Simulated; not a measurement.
# YbS: the cost of one run

Method: DFT r²SCAN, scalar-relativistic, plane waves, PAW.

2 further runs of the same task are left out: 2 that didn't finish. Runs told in other sessions of the task aren't counted.

## Step 1: The starting structure

Symmetry: P-6m2, No. 187, hexagonal system. The conventional cell has a = 3.830 Å, b = 3.830 Å, c = 3.542 Å, α = 90.00°, β = 90.00°, γ = 120.00°. Yb (site symmetry -6m2) is surrounded by 6 S at 2.83 Å. S (site symmetry -6m2) is surrounded by 6 Yb at 2.83 Å.

Structure file:

```xyz
2
Lattice="3.8304 0.0000 0.0000 -1.9152 3.3172 0.0000 0.0000 0.0000 3.5423" Properties=species:S:1:pos:R:3 pbc="T T T"
Yb    0.0000    0.0000    0.0000
S     1.9152    1.1057    1.7711
```

An earlier run at r²SCAN left this cell at 22.505 Å³/atom and -0.03 GPa (10×10×10 mesh).

The changes: atom 1 (Yb) moved 0.2 Å along z; strain e1 = -0.02, atoms carried along; all atoms moved at random (σ = 0.03 Å), cell strained at random (1 %).

## Step 2: Atom 1 (Yb) moved 0.2 Å along z

The input, input.yaml:

```yaml
crystal:
  lattice:
    - [3.8304203817, 0.0, 0.0]
    - [-1.9152101909, 3.3172413577, 0.0]
    - [0.0, 0.0, 3.5422621989]
  atoms:
    - { symbol: Yb, position: [0.0, 0.0, 0.0564610943] }
    - { symbol: S, position: [0.6666666667, 0.3333333333, 0.5] }
basis:
  ecutwfc: 500
  ecutrho_ratio: 4
kpoints:
  mp_grid: { grid: [10, 10, 10] }
hamiltonian:
  xc: r2scan
scf:
  occupations: { method: gaussian, width: 0.05 }
output:
  forces: true
  stress: true
  eigenvalues: true
  write_density: true
  write_potential: true
  elf: true
  volumetric_format: npy
```

Run with:

```bash
$ dft run input.yaml --threads 2 --pin off --max-ram 2662MiB --backend cpu --events-out ev --progress --plain --runs-dir out
```

What time and memory should one allow on 2 threads of Arm Neoverse V1, shared host?

About 24 s, with a peak of 0.53 GiB.
